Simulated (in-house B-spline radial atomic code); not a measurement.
# Hs⁹⁺: excited configurations

How much energy does it take to promote electrons of Hs⁹⁺ to other shells? Each configuration is solved by itself and compared with the reference.

Program: in-house B-spline radial atomic code version 1. Level of theory: Dirac-Hartree-Fock, average of configuration, Fermi nucleus, basis-set limit. These are calculated values, not measurements, unless marked.

## 1. What is computed

| Quantity | Value |
| --- | --- |
| element | hassium (Z = 108) |
| charge | +9 |
| electrons | 99 |
| configuration | [Rn] 5f13 |
| Hamiltonian | Dirac-Coulomb |
| nucleus | Fermi, rms radius 5.967 fm |

Outer shells as boxes (Hund's rule):

[Rn] 5f13
```
[Rn] core
5f [↑↓][↑↓][↑↓][↑↓][↑↓][↑↓][↑ ]
```

The boxes draw the filling by Hund's rule, which heavy ions in jj coupling don't follow; these runs average over all states of the configuration.

Settings, as recorded:

```ini
Z = 108
electrons = 99.0
configuration = [Rn] 5f13
hamiltonian = dirac
method = hf
spin_polarised = False
nucleus = fermi
rms_radius = 5.966643181944908
mass_number = 269
atomic_mass = 269.133649
speed_of_light = 137.035999084
```

From the earlier run of the reference: total energy -42818.458427 hartree. Levels, eight at most:

```csv
orbital,occupation,energy (eV),<r> (bohr)
5p3/2,4,-545.95,0.5817
5d3/2,4,-392.57,0.6222
5d5/2,6,-367.80,0.6474
6s1/2,2,-246.32,1.008
6p1/2,2,-206.58,1.067
5f5/2,5.57143,-187.61,0.7635
5f7/2,7.42857,-182.77,0.7803
6p3/2,4,-168.53,1.249
```

## 2. Configuration [Xe] 4f12 5d10 5f14 6s2 6p6 8p1

The settings differ from step 1 so:

```diff
@@ -2,3 +2,3 @@
 electrons = 99.0
-configuration = [Rn] 5f13
+configuration = [Xe] 4f12 5d10 5f14 6s2 6p6 8p1
 hamiltonian = dirac
```

The program writes no log. Results of the run, from its result record (rounded, main fields):

```text
status: converged
scf [iteration, energy, orbital gradient]:
  - [1, -42684.8856958, 3.49]
  - [2, -42732.5089175, 1.25]
  - [3, -42752.0552406, 0.335]
  - [4, -42753.2641958, 0.109]
  - [5, -42753.3544513, 0.0326]
  - [6, -42753.3675276, 0.013]
  - [7, -42753.3700992, 0.000584]
  - [8, -42753.3701017, 0.000136]
  - [9, -42753.3701018, 3.75e-06]
  - [10, -42753.3701018, 1.92e-07]
energy [hartree]: {"total": -42753.3701018, "kinetic": 58681.560044, "nuclear": -115586.281394, "coulomb": 14767.5627383, "exact_exchange": -616.211489986}
breit [hartree]: {"gaunt": 76.80876, "retardation": -7.867678, "frequency_dependence": -2.169029}
qed [hartree]: {"self_energy": 71.55641, "uehling": -23.74172, "wichmann_kroll": 1.46662}
recoil [hartree]: 0.04419029
total_with_corrections [hartree]: -42637.2725512
orbitals [hartree, bohr; first row names the columns]:
  - ["name", "occ", "eps", "<r>"]
  - ["1s1/2", 2.0, -6420.1311, 0.010518]
  - ["2s1/2", 2.0, -1296.2883, 0.043182]
  - ["2p1/2", 2.0, -1257.9407, 0.033927]
  - ["2p3/2", 4.0, -933.20264, 0.046572]
  - ["3s1/2", 2.0, -353.51618, 0.11379]
  - ["3p1/2", 2.0, -335.56568, 0.1057]
  - ["3p3/2", 4.0, -257.07338, 0.1281]
  - ["3d3/2", 4.0, -229.62622, 0.10956]
  - ["3d5/2", 6.0, -215.69031, 0.11578]
  - ["4s1/2", 2.0, -105.97587, 0.24358]
  - ["4p1/2", 2.0, -97.369033, 0.23954]
  - ["4p3/2", 4.0, -74.850159, 0.27949]
  - ["4d3/2", 4.0, -61.497795, 0.27127]
  - ["4d5/2", 6.0, -57.681308, 0.28225]
  - ["5s1/2", 2.0, -31.453167, 0.48486]
  - ["5p1/2", 2.0, -27.613005, 0.49454]
  - ["5p3/2", 4.0, -21.261268, 0.57248]
  - ["4f5/2", 5.1429, -40.460165, 0.26292]
  - ["4f7/2", 6.8571, -39.360532, 0.26803]
  - ["5d3/2", 4.0, -15.563029, 0.60856]
  - ["5d5/2", 6.0, -14.60219, 0.6328]
  - ["5f5/2", 6.0, -7.7979129, 0.72819]
  - ["5f7/2", 8.0, -7.5992698, 0.74348]
  - ["6s1/2", 2.0, -9.6930067, 0.98536]
  - ["6p1/2", 2.0, -8.1882057, 1.0397]
  - ["6p3/2", 4.0, -6.6954481, 1.2122]
  - ["8p1/2", 0.33333, -2.1838807, 3.4097]
  - ["8p3/2", 0.66667, -2.0048027, 3.7176]
sum_r [bohr^k]: {"-1": 1070.851, "1": 43.80944, "2": 44.10988}
energy_minus_base [hartree]: 65.0883249
energy_minus_base_with_corrections [hartree]: 65.0924603
```

It took 2.3 s on 1 thread, shared host.

energy_minus_base is the energy less that of the reference run.

## 3. [Xe] 4f13 5d10 5f13 6s2 6p5 8d1 8g1

The settings differ from step 2 so:

```diff
@@ -2,3 +2,3 @@
 electrons = 99.0
-configuration = [Xe] 4f12 5d10 5f14 6s2 6p6 8p1
+configuration = [Xe] 4f13 5d10 5f13 6s2 6p5 8d1 8g1
 hamiltonian = dirac
```

Main fields:

```text
status: converged
scf [iteration, energy, orbital gradient]:
  - [1, -42716.7998898, 3.49]
  - [2, -42760.6931414, 2.16]
  - [3, -42776.3165309, 0.486]
  - [4, -42777.3288316, 0.192]
  - [5, -42777.44853, 0.0378]
  - [6, -42777.4625266, 0.0144]
  - [7, -42777.4649567, 0.0057]
  - [8, -42777.4654463, 0.000798]
  - [9, -42777.4654636, 0.000424]
  - [10, -42777.4654655, 0.00022]
  - [11, -42777.4654657, 1.55e-05]
  - [12, -42777.4654657, 3.94e-06]
  - [13, -42777.4654657, 8.63e-07]
energy [hartree]: {"total": -42777.4654657, "kinetic": 58698.4401436, "nuclear": -115637.058734, "coulomb": 14778.9186624, "exact_exchange": -617.765537667}
breit [hartree]: {"gaunt": 76.80228, "retardation": -7.864634, "frequency_dependence": -2.166664}
qed [hartree]: {"self_energy": 71.54176, "uehling": -23.73841, "wichmann_kroll": 1.466402}
recoil [hartree]: 0.04418124
total_with_corrections [hartree]: -42661.3805496
orbitals [hartree, bohr; first row names the columns]:
  - ["name", "occ", "eps", "<r>"]
  - ["1s1/2", 2.0, -6419.6174, 0.010518]
  - ["2s1/2", 2.0, -1295.6738, 0.04318]
  - ["2p1/2", 2.0, -1257.3484, 0.033926]
  - ["2p3/2", 4.0, -932.57722, 0.04657]
  - ["3s1/2", 2.0, -352.82277, 0.1138]
  - ["3p1/2", 2.0, -334.87631, 0.10571]
  - ["3p3/2", 4.0, -256.40117, 0.12814]
  - ["3d3/2", 4.0, -228.95476, 0.10959]
  - ["3d5/2", 6.0, -215.01963, 0.11582]
  - ["4s1/2", 2.0, -105.60579, 0.24407]
  - ["4p1/2", 2.0, -96.997629, 0.24009]
  - ["4p3/2", 4.0, -74.616476, 0.28035]
  - ["4d3/2", 4.0, -61.265975, 0.2723]
  - ["4d5/2", 6.0, -57.48315, 0.2834]
  - ["5s1/2", 2.0, -31.696512, 0.48753]
  - ["5p1/2", 2.0, -27.864422, 0.49799]
  - ["5p3/2", 4.0, -21.614727, 0.57689]
  - ["4f5/2", 5.5714, -38.433449, 0.25647]
  - ["4f7/2", 7.4286, -37.386019, 0.26194]
  - ["5d3/2", 4.0, -15.933698, 0.61302]
  - ["5d5/2", 6.0, -14.994927, 0.63746]
  - ["5f5/2", 5.5714, -9.947061, 0.74284]
  - ["5f7/2", 7.4286, -9.7188332, 0.75756]
  - ["6s1/2", 2.0, -10.145966, 0.98371]
  - ["6p1/2", 1.6667, -8.6807752, 1.0372]
  - ["6p3/2", 3.3333, -7.17817, 1.2029]
  - ["8d3/2", 0.4, -1.8116471, 4.041]
  - ["8d5/2", 0.6, -1.7787943, 4.1158]
  - ["8g7/2", 0.44444, -0.91483185, 7.0578]
  - ["8g9/2", 0.55556, -0.91412295, 7.0685]
sum_r [bohr^k]: {"-1": 1071.321, "1": 49.87769, "2": 103.836}
energy_minus_base [hartree]: 40.992961
energy_minus_base_with_corrections [hartree]: 40.9844619
```

Run time: 3.3 s. Hardware: 1 thread, shared host.

## 4. Energies above the reference

| net move | configuration | energy above the reference (eV) | with Breit, QED, recoil (eV) | largest <r> (bohr) |
| --- | --- | --- | --- | --- |
| 4f, 6p → 8d, 8g | [Xe] 4f13 5d10 5f13 6s2 6p5 8d1 8g1 | 1115.48 | 1115.24 | 7.07 |
| 2×4f → 5f, 8p | [Xe] 4f12 5d10 5f14 6s2 6p6 8p1 | 1771.14 | 1771.26 | 3.72 |

**Reading.** The lowest of them is 4f, 6p → 8d, 8g at 1115.48 eV and the highest 2×4f → 5f, 8p at 1771.14 eV. 2 of them lie more than 2 % above the ionisation threshold that Koopmans' theorem gives (168.53 eV), where such states can decay by emitting an electron. Two partly filled shells share a symmetry and can mix in the average, which may lower the energy, for: 4f, 6p → 8d, 8g. These are averages over configurations, without correlation, not spectroscopic levels.
